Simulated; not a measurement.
# HfPdSe2: a trial structure relaxed, part 2 of 3

The task: take a trial cell of HfPdSe2 to zero force and stress.

DFT PBE, scalar-relativistic, plane waves, PAW. The steps go on from the part before.

## Step 4: Rough relaxation on the coarse mesh

Contents of input.yaml:

```yaml
crystal:
  lattice:
    - [4.09750534, 0.0, 0.0]
    - [0.0, 4.09750534, 0.0]
    - [0.0, 0.0, 5.96618827]
  atoms:
    - { symbol: Hf, position: [0.0, 0.0, 0.5] }
    - { symbol: Pd, position: [0.0, 0.0, 0.0] }
    - { symbol: Se, position: [0.5, 0.5, 0.5] }
    - { symbol: Se, position: [0.5, 0.5, 0.0] }
basis:
  ecutwfc: 420
kpoints:
  mp_grid: { grid: [4, 4, 4] }
hamiltonian:
  xc: pbe
scf:
  occupations: { method: gaussian, width: 0.1 }
  lower_state_search: "off"
output:
  forces: true
  stress: true
  eigenvalues: true
relax:
  adjacent_minimum: "off"
  f_tol: 0.04
  max_steps: 70
  cell: { stress_tol: 0.4 }
```

On the command line:

```console
dft run input.yaml --threads 1 --pin off --max-ram 2560MiB --backend cpu --events-out ev --progress --plain --runs-dir out
```

Standard output:

```text
Warning: RAYON_NUM_THREADS=1 ignored (pool sized by the plan → 1); use --threads N
Engine: dft, x86_64-unknown-linux-gnu
Pseudopotentials: kind: paw
Pseudopotential: Hf, paw, valence charge 26, recommended cutoff 420 eV (normal), Hf.paw
Pseudopotential: Pd, paw, valence charge 18, recommended cutoff 420 eV (normal), Pd.paw
Pseudopotential: Se, paw, valence charge 16, recommended cutoff 420 eV (normal), Se.paw
Functional definition: PBE
  parameter kappa = 0.804
  parameter beta = 0.06672455060314922
  exchange = pbe_x(kappa = kappa, mu = beta*pi^2/3)
  correlation = pbe_c(beta = beta)
Crystal: 4 atoms, lattice volume = 100.170 Å³
Basis set: ecut = 420 eV, 1923 PW (Γ), exchange–correlation on 60×60×80 points (8 copies of the dense FFT grid, shifted against one another)
Bands: 46, of which v1, the nominal top of the filled ones, is band 38 counted from 1 (37 counted from 0)
Symmetry: 16 space group operations
Space group: P4/mmm (ITA 123), of the structure as read, at distance tolerance 4.6e-5 Å
k-points: 18 of 64
Non-local potential: Hf, projectors of the file, l = 0: 3, l = 1: 2, l = 2: 2, l = 3: 3
Non-local potential: Pd, projectors of the file, l = 0: 2, l = 1: 2, l = 2: 2, l = 3: 1
Non-local potential: Se, projectors of the file, l = 0: 2, l = 1: 2, l = 2: 3, l = 3: 1
PAW form: soft (Blöchl's): semilocal exchange-correlation on the pseudo side does not see the compensation charge
PAW one-centre angular grid: Hf, 590 points (default); XC on 64 Gauss nodes
PAW one-centre angular grid: Pd, 590 points (default); XC on 64 Gauss nodes
PAW one-centre angular grid: Se, 590 points (default); XC on 64 Gauss nodes
Initial density: superposition of atomic densities (neutral atoms: chi_scale 0, normalization atom), corrected by the library's trained network
Initial wavefunctions: pseudopotential atomic-orbital guess
Functional: x = pbe(κ = 0.804, μ = 0.2195149727645171), c = pbe(β = 0.06672455060314922)
SCF iter   1: F=—  HF=-33632.568497 eV  |F-HF|=—  |Δ(HF+E_count)|=         —  Δρ=8.20e-3  dr2=2.38e-2  ethr=1.77e-3  ⟨swp⟩=5.7  Hψ=2808  notcnv=0
preconditioner: auto → LDOS  [metal: Δε(μ)=0.094 eV  Ē_g=9.979 eV  σ=0.100 eV  W_gap=0.47  n_scr=36 (ndim 8)  ℏωp=23.5 eV  f_vac=0.019  D(μ)=3.70/eV (n_scr^D=28)  β→1.0]
SCF iter   2: F=—  HF=-33632.565192 eV  |F-HF|=—  |Δ(HF+E_count)|=   3.31e-3  Δρ=3.38e-3  dr2=9.36e-3  ethr=3.14e-5  ⟨swp⟩=2.0  Hψ=1669  notcnv=0  defer=1
SCF iter   3: F=—  HF=-33632.563194 eV  |F-HF|=—  |Δ(HF+E_count)|=   2.00e-3  Δρ=7.82e-4  dr2=9.55e-4  ethr=1.23e-5  ⟨swp⟩=2.0  Hψ=1421  notcnv=0  defer=1
SCF iter   4: F=—  HF=-33632.563121 eV  |F-HF|=—  |Δ(HF+E_count)|=   7.32e-5  Δρ=2.92e-4  dr2=1.44e-4  ethr=1.26e-6  ⟨swp⟩=2.2  Hψ=1227  notcnv=0  defer=1
SCF iter   5: F=—  HF=-33632.563074 eV  |F-HF|=—  |Δ(HF+E_count)|=   4.72e-5  Δρ=1.41e-4  dr2=4.01e-5  ethr=1.90e-7  ⟨swp⟩=2.0  Hψ=1466  notcnv=0  defer=1
SCF iter   6: F=—  HF=-33632.563027 eV  |F-HF|=—  |Δ(HF+E_count)|=   4.66e-5  Δρ=3.92e-5  dr2=1.87e-6  ethr=5.28e-8  ⟨swp⟩=2.0  Hψ=1441  notcnv=0  defer=1
SCF iter   7: F=—  HF=-33632.563028 eV  |F-HF|=—  |Δ(HF+E_count)|=   3.53e-7  Δρ=1.70e-5  dr2=5.74e-7  ethr=2.46e-9  ⟨swp⟩=2.0  Hψ=1445  notcnv=0  defer=1
SCF iter   8: F=-33632.563028 eV  HF=-33632.563028 eV  |F-HF|=1.21e-8  |Δ(HF+E_count)|=   4.33e-8  Δρ=4.11e-6  dr2=1.06e-8  ethr=1.32e-10  ⟨swp⟩=6.6  Hψ=3606  notcnv=0
SCF 1 converged in 8 iterations: F = -33632.563028 eV  dr2 = 1.06e-8
relax step   1: F+E_penalty+E_count = -33632.56302765 eV  Δ(F+E_penalty+E_count) = +0.000e0 eV  max|allowed force component| = 5.670e-30 eV/Å  Δτ_max = 0.0000 Å  P = -12.175 GPa  Ω = 100.170 Å³  (8 SCF iters, dr2 threshold 1.00e-7 eV, accepted)
Crystal: 4 atoms, lattice volume = 87.272 Å³
Basis set: ecut = 420 eV, 1723 PW (Γ), exchange–correlation on 60×60×80 points (8 copies of the dense FFT grid, shifted against one another)
Initial density: handed on by an earlier stage of this run
Initial wavefunctions: those handed on with the density
SCF iter   1: F=—  HF=-33633.852868 eV  |F-HF|=—  |Δ(HF+E_count)|=         —  Δρ=4.68e-2  dr2=5.84e0  ethr=3.10e-3  ⟨swp⟩=4.8  Hψ=2762  notcnv=0
preconditioner: auto → Resta (q_TF=auto, 2.666 Å⁻¹)  ε∞=6.7  [insulator: Δε(μ)=0.128 eV  Ē_g=10.529 eV  σ=0.100 eV  W_gap=0.60  n_scr=28 (ndim 8)  ℏωp=25.1 eV  f_vac=0.000  D(μ)=3.28/eV (n_scr^D=28)  ε∞_Penn≈6.7]
SCF iter   2: F=—  HF=-33633.467478 eV  |F-HF|=—  |Δ(HF+E_count)|=   3.85e-1  Δρ=2.05e-2  dr2=1.32e0  ethr=3.10e-3  ⟨swp⟩=1.9  Hψ=1039  notcnv=0  defer=20
preconditioner: auto → Kerker (q_TF=auto, 2.666 Å⁻¹)  [metal: Δε(μ)=0.008 eV  Ē_g=10.492 eV  σ=0.100 eV  W_gap=0.05  n_scr=28 (ndim 8)  ℏωp=25.1 eV  f_vac=0.001  D(μ)=5.12/eV (n_scr^D=48)]
SCF iter   3: F=—  HF=-33633.349703 eV  |F-HF|=—  |Δ(HF+E_count)|=   1.18e-1  Δρ=7.19e-3  dr2=1.45e-1  ethr=1.74e-3  ⟨swp⟩=2.0  Hψ=901  notcnv=0  defer=23
SCF iter   4: F=—  HF=-33633.330736 eV  |F-HF|=—  |Δ(HF+E_count)|=   1.90e-2  Δρ=4.02e-3  dr2=3.18e-2  ethr=1.91e-4  ⟨swp⟩=2.0  Hψ=1339  notcnv=0  defer=25
SCF iter   5: F=—  HF=-33633.323613 eV  |F-HF|=—  |Δ(HF+E_count)|=   7.12e-3  Δρ=1.71e-3  dr2=4.72e-3  ethr=4.18e-5  ⟨swp⟩=2.0  Hψ=1045  notcnv=0  defer=25
SCF iter   6: F=—  HF=-33633.322590 eV  |F-HF|=—  |Δ(HF+E_count)|=   1.02e-3  Δρ=4.65e-4  dr2=2.54e-4  ethr=6.21e-6  ⟨swp⟩=2.0  Hψ=991  notcnv=0  defer=25
SCF iter   7: F=—  HF=-33633.322565 eV  |F-HF|=—  |Δ(HF+E_count)|=   2.58e-5  Δρ=1.59e-4  dr2=3.55e-5  ethr=3.34e-7  ⟨swp⟩=2.1  Hψ=1338  notcnv=0  defer=25
SCF iter   8: F=—  HF=-33633.322564 eV  |F-HF|=—  |Δ(HF+E_count)|=   9.56e-7  Δρ=5.71e-5  dr2=8.56e-6  ethr=4.68e-8  ⟨swp⟩=2.0  Hψ=1385  notcnv=0  defer=25
SCF iter   9: F=—  HF=-33633.322559 eV  |F-HF|=—  |Δ(HF+E_count)|=   4.25e-6  Δρ=2.76e-5  dr2=1.58e-6  ethr=1.13e-8  ⟨swp⟩=2.0  Hψ=1388  notcnv=0  defer=25
SCF iter  10: F=-33633.322559 eV  HF=-33633.322559 eV  |F-HF|=8.24e-8  |Δ(HF+E_count)|=   4.43e-8  Δρ=8.74e-6  dr2=9.05e-8  ethr=5.26e-10  ⟨swp⟩=8.9  Hψ=3555  notcnv=0
SCF 2 converged in 10 iterations: F = -33633.322559 eV  dr2 = 9.05e-8
relax step   2: F+E_penalty+E_count = -33633.32255927 eV  Δ(F+E_penalty+E_count) = -7.595e-1 eV  max|allowed force component| = 3.698e-31 eV/Å  Δτ_max = 0.0000 Å  P = -5.171 GPa  Ω = 87.272 Å³  energy of the carried Pulay correction = +1.715e-3 eV  (10 SCF iters, dr2 threshold 4.00e-7 eV, accepted)
Crystal: 4 atoms, lattice volume = 79.512 Å³
Basis set: ecut = 420 eV, 1547 PW (Γ), exchange–correlation on 60×60×80 points (8 copies of the dense FFT grid, shifted against one another)
SCF iter   1: F=—  HF=-33633.693591 eV  |F-HF|=—  |Δ(HF+E_count)|=         —  Δρ=3.65e-2  dr2=3.19e0  ethr=3.10e-3  ⟨swp⟩=5.0  Hψ=2607  notcnv=0
preconditioner: auto → Kerker (q_TF=auto, 2.708 Å⁻¹)  [metal: Δε(μ)=0.087 eV  Ē_g=10.953 eV  σ=0.100 eV  W_gap=0.43  n_scr=28 (ndim 8)  ℏωp=26.3 eV  f_vac=0.000  D(μ)=3.39/eV (n_scr^D=28)]
SCF iter   2: F=—  HF=-33633.509240 eV  |F-HF|=—  |Δ(HF+E_count)|=   1.84e-1  Δρ=1.57e-2  dr2=8.04e-1  ethr=3.10e-3  ⟨swp⟩=1.1  Hψ=974  notcnv=0  defer=3
SCF iter   3: F=—  HF=-33633.439438 eV  |F-HF|=—  |Δ(HF+E_count)|=   6.98e-2  Δρ=6.93e-3  dr2=1.76e-1  ethr=1.06e-3  ⟨swp⟩=2.0  Hψ=966  notcnv=0  defer=25
SCF iter   4: F=—  HF=-33633.415441 eV  |F-HF|=—  |Δ(HF+E_count)|=   2.40e-2  Δρ=4.20e-3  dr2=5.45e-2  ethr=2.31e-4  ⟨swp⟩=2.0  Hψ=1118  notcnv=0  defer=27
SCF iter   5: F=—  HF=-33633.404372 eV  |F-HF|=—  |Δ(HF+E_count)|=   1.11e-2  Δρ=2.02e-3  dr2=6.34e-3  ethr=7.17e-5  ⟨swp⟩=2.0  Hψ=1132  notcnv=0  defer=27
SCF iter   6: F=—  HF=-33633.402400 eV  |F-HF|=—  |Δ(HF+E_count)|=   1.97e-3  Δρ=5.85e-4  dr2=6.55e-4  ethr=8.34e-6  ⟨swp⟩=2.0  Hψ=1182  notcnv=0  defer=27
SCF iter   7: F=—  HF=-33633.402295 eV  |F-HF|=—  |Δ(HF+E_count)|=   1.05e-4  Δρ=2.61e-4  dr2=1.22e-4  ethr=8.62e-7  ⟨swp⟩=2.0  Hψ=1399  notcnv=0  defer=27
SCF iter   8: F=—  HF=-33633.402262 eV  |F-HF|=—  |Δ(HF+E_count)|=   3.31e-5  Δρ=8.53e-5  dr2=7.01e-6  ethr=1.60e-7  ⟨swp⟩=2.0  Hψ=1394  notcnv=0  defer=27
SCF iter   9: F=—  HF=-33633.402259 eV  |F-HF|=—  |Δ(HF+E_count)|=   2.62e-6  Δρ=3.10e-5  dr2=1.16e-6  ethr=9.22e-9  ⟨swp⟩=2.1  Hψ=1478  notcnv=0  defer=26
SCF iter  10: F=-33633.402259 eV  HF=-33633.402259 eV  |F-HF|=1.81e-7  |Δ(HF+E_count)|=   1.74e-7  Δρ=1.01e-5  dr2=1.18e-7  ethr=5.26e-10  ⟨swp⟩=10.1  Hψ=3683  notcnv=0
SCF 3 converged in 10 iterations: F = -33633.402259 eV  dr2 = 1.18e-7
relax step   3: F+E_penalty+E_count = -33633.40225919 eV  Δ(F+E_penalty+E_count) = -7.970e-2 eV  max|allowed force component| = 6.903e-29 eV/Å  Δτ_max = 0.0000 Å  P = +3.839 GPa  Ω = 79.512 Å³  energy of the carried Pulay correction = +2.838e-3 eV  (10 SCF iters, dr2 threshold 4.00e-7 eV, accepted)
[... 14 lines left out ...]
relax step   4: F+E_penalty+E_count = -33633.43556473 eV  Δ(F+E_penalty+E_count) = -3.331e-2 eV  max|allowed force component| = 9.491e-31 eV/Å  Δτ_max = 0.0000 Å  P = -0.040 GPa  Ω = 82.476 Å³  energy of the carried Pulay correction = +2.381e-3 eV  (9 SCF iters, dr2 threshold 4.00e-7 eV, accepted)
[... 13 lines left out ...]
relax step   5: F+E_penalty+E_count = -33633.44243663 eV  Δ(F+E_penalty+E_count) = -6.872e-3 eV  max|allowed force component| = 2.130e-29 eV/Å  Δτ_max = 0.0000 Å  P = -0.094 GPa  Ω = 82.703 Å³  energy of the carried Pulay correction = +2.330e-3 eV  (8 SCF iters, dr2 threshold 4.00e-7 eV, accepted)
[... 13 lines left out ...]
relax step   6: F+E_penalty+E_count = -33633.44317992 eV  Δ(F+E_penalty+E_count) = -7.433e-4 eV  max|allowed force component| = 1.372e-28 eV/Å  Δτ_max = 0.0000 Å  P = +0.117 GPa  Ω = 83.014 Å³  energy of the carried Pulay correction = +2.243e-3 eV  (8 SCF iters, dr2 threshold 4.00e-7 eV, accepted)
[... 11 lines left out ...]
relax step   7: F+E_penalty+E_count = -33633.44620756 eV  Δ(F+E_penalty+E_count) = -3.028e-3 eV  max|allowed force component| = 4.733e-30 eV/Å  Δτ_max = 0.0000 Å  P = +0.007 GPa  Ω = 82.888 Å³  energy of the carried Pulay correction = +2.278e-3 eV  (7 SCF iters, dr2 threshold 4.00e-7 eV, accepted)
Basis set: ecut = 420 eV, 1611 PW (Γ), exchange–correlation on 54×54×80 points (8 copies of the dense FFT grid, shifted against one another)
Initial wavefunctions: pseudopotential atomic-orbital guess (no wavefunctions were taken with the density)
iter 1 solved again at ethr=6.77e-8 eV; its pass at ethr=3.10e-3 eV (dr2=5.15e-5 eV) is discarded
SCF iter   1: F=—  HF=-33633.442990 eV  |F-HF|=—  |Δ(HF+E_count)|=         —  Δρ=2.82e-4  dr2=1.00e-5  ethr=6.77e-8  ⟨swp⟩=3.0  Hψ=4798  notcnv=0
preconditioner: auto → Kerker (q_TF=auto, 2.689 Å⁻¹)  [metal: Δε(μ)=0.045 eV  Ē_g=10.812 eV  σ=0.100 eV  W_gap=0.25  n_scr=28 (ndim 8)  ℏωp=25.8 eV  f_vac=0.000  D(μ)=3.84/eV (n_scr^D=36)]
SCF iter   2: F=—  HF=-33633.443012 eV  |F-HF|=—  |Δ(HF+E_count)|=   2.16e-5  Δρ=1.55e-4  dr2=4.78e-6  ethr=1.32e-8  ⟨swp⟩=2.1  Hψ=1516  notcnv=0
SCF iter   3: F=—  HF=-33633.443004 eV  |F-HF|=—  |Δ(HF+E_count)|=   8.30e-6  Δρ=7.71e-5  dr2=1.24e-6  ethr=6.29e-9  ⟨swp⟩=2.0  Hψ=1163  notcnv=0
SCF iter   4: F=—  HF=-33633.443005 eV  |F-HF|=—  |Δ(HF+E_count)|=   8.50e-7  Δρ=1.08e-5  dr2=9.67e-8  ethr=1.63e-9  ⟨swp⟩=2.0  Hψ=1168  notcnv=0
SCF iter   5: F=—  HF=-33633.443005 eV  |F-HF|=—  |Δ(HF+E_count)|=   1.77e-9  Δρ=2.83e-6  dr2=1.72e-8  ethr=1.27e-10  ⟨swp⟩=2.1  Hψ=1465  notcnv=0
SCF iter   6: F=—  HF=-33633.443005 eV  |F-HF|=—  |Δ(HF+E_count)|=   2.31e-9  Δρ=1.18e-6  dr2=3.34e-9  ethr=2.27e-11  ⟨swp⟩=2.1  Hψ=1450  notcnv=0
SCF iter   7: F=-33633.443005 eV  HF=-33633.443005 eV  |F-HF|=7.79e-10  |Δ(HF+E_count)|=  9.09e-10  Δρ=5.76e-7  dr2=9.45e-10  ethr=3.37e-12  ⟨swp⟩=4.1  Hψ=2861  notcnv=0
SCF 8 converged in 7 iterations: F = -33633.443005 eV  dr2 = 9.45e-10
relax step   8: F+E_penalty+E_count = -33633.44300458 eV  Δ(F+E_penalty+E_count) = +3.203e-3 eV  max|allowed force component| = 1.026e-29 eV/Å  Δτ_max = 0.0000 Å  P = +0.014 GPa  Ω = 82.888 Å³  stress off target by 5.10e-2 GPa  SCF on the basis re-selected at this cell (its energy is not comparable with the rows above)  (7 SCF iters)
basis re-selected at this cell: Δ(F+E_penalty+E_count) = +3.203e-3 eV, ΔP = +0.007 GPa vs the last step (what re-selecting the basis moved, of the pressure what is left beyond the Pulay correction that the steps carried, after the strain that the cell walked since its last selection, with what the two solves' SCF thresholds leave and, on support functions, any second-order correction that the steps lacked; it is no measure of the basis error at this ecutwfc). The dense FFT grid was sized anew with the basis: this SCF ran on 27×27×40 points, the steps before it on 30×30×40, so part of this shift can come from that change (see relax.cell in the input reference). This SCF's stress stands 5.10e-2 GPa from its target on what of the cell is left free (relax.cell.stress_tol is 4.00e-1 GPa) and its largest allowed force component is 1.03e-29 eV/Å (relax.f_tol is 4.00e-2 eV/Å): within both
SCF converged after 7 iterations
Free energy (F): -33633.443005 eV
Harris-Foulkes:  -33633.443005 eV  (|F-HF|=7.79e-10)
Internal energy: -33633.423795 eV  (E = F + TS)
E sigma→0 (E₀):  -33633.433400 eV
Entropy (-TS):   -0.019209 eV (-4.802 meV/atom)
Fermi energy:    14.756540 eV
--- Per-component energies (eV) ---
  E_band       = -952.683006
  E_kinetic    = 1173.596929
  E_local      = -12161.146685  (includes V_loc(G=0)·N_el)
  E_nonlocal   = -2217.009267
  E_hartree    = 5696.569878
  E_xc         = -676.200132
  E_vxc        = -673.113708  (∫ρ·V_xc dr)
  E_paw        = -14500.568779  (= ΣΔE_a)
  E_vpaw       = 1531.850523  (= ΣTr[D̂ρ^β])
  E_aug_tail   = -0.001018  (compensation charges beyond the density's cutoff)
  E_ewald      = -10948.664721
  E_smearing   = -0.019209  (= −TS)
  E_closure    = -0.000000  (closes the sum)
  Σ components = -33633.443005   (vs F -33633.443005, Δ=0.00e0)
--- Forces (eV/Å), atoms counted from 1 ---
  atom   1  Hf     0.00000000     0.00000000     0.00000000
  atom   2  Pd     0.00000000     0.00000000     0.00000000
  atom   3  Se    -0.00000000    -0.00000000     0.00000000
  atom   4  Se    -0.00000000    -0.00000000     0.00000000
  max |Σ_I F_I| component: 2.21e-29 eV/Å
--- Stress (GPa, compression-positive) ---
        0.046227       0.000000       0.000000
        0.000000       0.046227       0.000000
        0.000000       0.000000      -0.051038
  P = ⅓ Tr σ = 0.0138 GPa (0.138 kbar)
--- Band table (eV; the first three rows and the last of 18) ---
  k-point 0: bands = ["-69.6478", "-48.5642", "-35.5219", "-35.3316", "-35.3316", "-34.0956", "-34.0776", "-34.0776", "-34.0529", "-34.0329", "-33.4792", "-33.4764", "-33.4704", "-33.4701", "-33.4701", "-17.2091", "-17.2091", "-17.1713", "-0.6141", "1.4489", "1.4489", "1.4525", "1.4531", "1.4650", "1.4980", "1.4980", "1.5000", "8.5530", "10.8397", "11.4029", "11.4941", "11.4941", "11.9725", "11.9725", "12.0086", "12.8393", "13.2726", "13.2726", "14.5792", "15.2328", "15.9763", "16.3073", "16.3073", "16.7569", "19.1196", "21.0321"]
  k-point 1: bands = ["-69.6478", "-48.5642", "-35.5216", "-35.3316", "-35.3316", "-34.0955", "-34.0776", "-34.0776", "-34.0529", "-34.0329", "-33.4792", "-33.4764", "-33.4705", "-33.4701", "-33.4701", "-17.2092", "-17.2092", "-17.1739", "-0.4797", "1.2163", "1.4488", "1.4488", "1.4531", "1.4531", "1.4650", "1.4980", "1.4980", "9.3051", "11.1157", "11.4471", "11.5276", "11.5276", "12.0122", "12.1228", "12.1228", "12.7716", "13.0411", "13.0411", "14.1235", "15.0164", "15.2241", "16.2590", "16.2590", "16.8023", "17.2903", "22.4049"]
  k-point 2: bands = ["-69.6478", "-48.5643", "-35.5213", "-35.3316", "-35.3316", "-34.0955", "-34.0776", "-34.0776", "-34.0529", "-34.0329", "-33.4792", "-33.4764", "-33.4705", "-33.4701", "-33.4701", "-17.2092", "-17.2092", "-17.1764", "-0.2972", "0.8994", "1.4486", "1.4486", "1.4520", "1.4531", "1.4650", "1.4979", "1.4979", "10.6534", "11.2431", "11.4959", "11.5621", "11.5621", "12.0159", "12.4406", "12.4406", "12.6466", "12.6466", "12.6472", "12.6995", "15.2074", "15.2153", "15.8492", "16.2037", "16.2037", "16.7910", "22.1561"]
  k-point 17: bands = ["-69.6475", "-48.5605", "-35.5207", "-35.3362", "-35.3362", "-34.0953", "-34.0777", "-34.0777", "-34.0524", "-34.0316", "-33.4793", "-33.4754", "-33.4703", "-33.4703", "-33.4702", "-17.2847", "-17.2847", "-17.1629", "0.3852", "1.4256", "1.4464", "1.4464", "1.4576", "1.4724", "1.5024", "1.5024", "1.6237", "9.6453", "9.6453", "10.3279", "10.3279", "11.9079", "11.9764", "12.0773", "12.0773", "12.7818", "12.8150", "13.2944", "14.3834", "15.0163", "15.0163", "15.1973", "16.2349", "17.5828", "18.0209", "22.2492"]
--- Relaxed structure (7 steps of the walk, 7 accepted, 1 SCFs on fresh bases) ---
  F+E_penalty+E_count = -33633.44300458 eV   max|allowed force component| = 1.026e-29 eV/Å   (the final SCF, on the basis selected at the relaxed cell)
  cell:  # Å, volume = 82.8878 Å³
    - [3.763451551784129, -2.548820605577714e-33, 0.0]
    - [-2.548820605577714e-33, 3.763451551784129, 0.0]
    - [0.0, 0.0, 5.852181299166946]
  atoms:
    - { symbol: Hf, position: [-2.1853408412699852e-34, -6.334321279043436e-36, 0.49999999999999994] }
    - { symbol: Pd, position: [-1.7456104220436367e-34, -3.672070306691847e-37, 0.0] }
    - { symbol: Se, position: [0.49999999999999994, 0.49999999999999994, 0.49999999999999994] }
    - { symbol: Se, position: [0.49999999999999994, 0.49999999999999994, 0.0] }
```

Run time: 69 s. Hardware: 1 thread of Intel Xeon at 2.70GHz, shared host; peak memory 0.46 GiB.

The steps of the relaxation:

```
step  energy from step 1 (eV/cell)  largest force component (eV/Å)  pressure (GPa)  volume (Å³)
   1                        0.0000                          0.0000          -12.18       100.17
   2                       -0.7595                          0.0000           -5.17        87.27
   3                       -0.8392                          0.0000            3.84        79.51
   4                       -0.8725                          0.0000           -0.04        82.48
   5                       -0.8794                          0.0000           -0.09        82.70
   6                       -0.8802                          0.0000            0.12        83.01
   7                       -0.8832                          0.0000            0.01        82.89
   8                       -0.8800                          0.0000            0.01        82.89
```

Step 1 is the start. Step 8 repeats the geometry before it on a plane-wave basis chosen anew for that cell, so its energy need not be comparable with the rows above.

|  | before | after | change |
| --- | --- | --- | --- |
| a (Å) | 4.098 | 3.763 | -8.2 % |
| b (Å) | 4.098 | 3.763 | -8.2 % |
| c (Å) | 5.966 | 5.852 | -1.9 % |
| volume (Å³/atom) | 25.04 | 20.72 | -17.3 % |
| shortest distance (Å) | 2.897 | 2.661 | -8.2 % |
| space group (0.01 Å) | P4/mmm | P4/mmm | same |

Forces and stress were held to the start's 16 operations: a distortion of lower symmetry was not tested.

## Step 5: Spin check on a coarse mesh

Contents of input.yaml:

```yaml
crystal:
  lattice:
    - [3.7634515518, 0.0, 0.0]
    - [0.0, 3.7634515518, 0.0]
    - [0.0, 0.0, 5.8521812992]
  atoms:
    - { symbol: Hf, position: [0.0, 0.0, 0.5] }
    - { symbol: Pd, position: [0.0, 0.0, 0.0], spin: 1.0 }
    - { symbol: Se, position: [0.5, 0.5, 0.5] }
    - { symbol: Se, position: [0.5, 0.5, 0.0] }
basis:
  ecutwfc: 420
kpoints:
  mp_grid: { grid: [4, 4, 4] }
hamiltonian:
  xc: pbe
scf:
  occupations: { method: gaussian, width: 0.1 }
  lower_state_search: "off"
output:
  forces: true
  stress: true
  eigenvalues: true
  populations: true
magnetization:
  spin_polarized: true
```

On the command line:

```console
dft run input.yaml --threads 1 --pin off --max-ram 2560MiB --backend cpu --events-out ev --progress --plain --runs-dir out
```

Standard output (excerpt; [...] marks lines left out):

```text
[...]
SCF converged after 21 iterations
Magnetization: 0.0000 μB (38.0000 up, 38.0000 down)
Absolute magnetization: 0.0000 μB (∫|ρ↑−ρ↓|, with the PAW one-centre terms)
Spin contamination: 0.0000 ħ² per cell (⟨S²⟩ above its minimum at these occupations)
[...]
        0.046078       0.000000       0.000000
        0.000000       0.046078       0.000000
        0.000000       0.000000      -0.051067
  P = ⅓ Tr σ = 0.0137 GPa (0.137 kbar)
--- Band table (eV; the first three rows and the last of 36) ---
[...]
--- Löwdin populations: 4 sites ---
  site symbol       q [e]    m [muB]
     0     Hf     25.7442     0.0000
     1     Pd     17.2598     0.0000
     2     Se     16.0899    -0.0000
     3     Se     16.5474     0.0000
  spilling = 0.004719 (of n_electrons = 76.000000)
```

It took 19 s on 1 thread of Intel Xeon at 2.70GHz, shared host; peak memory 0.46 GiB.

Per atom:

```tsv
atom	Löwdin electrons
Hf1	25.74
Pd2	17.26
Se3	16.09
Se4	16.55
```

The Löwdin counts miss 0.36 of the 76 electrons, which the atomic orbitals do not span, so they are no charges.

The same cell is solved with trial moments on Pd. The largest site moment that stays is 0.00 μB and the cell's total 0.00 μB. The workflow keeps spin only above 0.25 μB on a site, so the next run goes without spin.

[end of part 2 of 3]
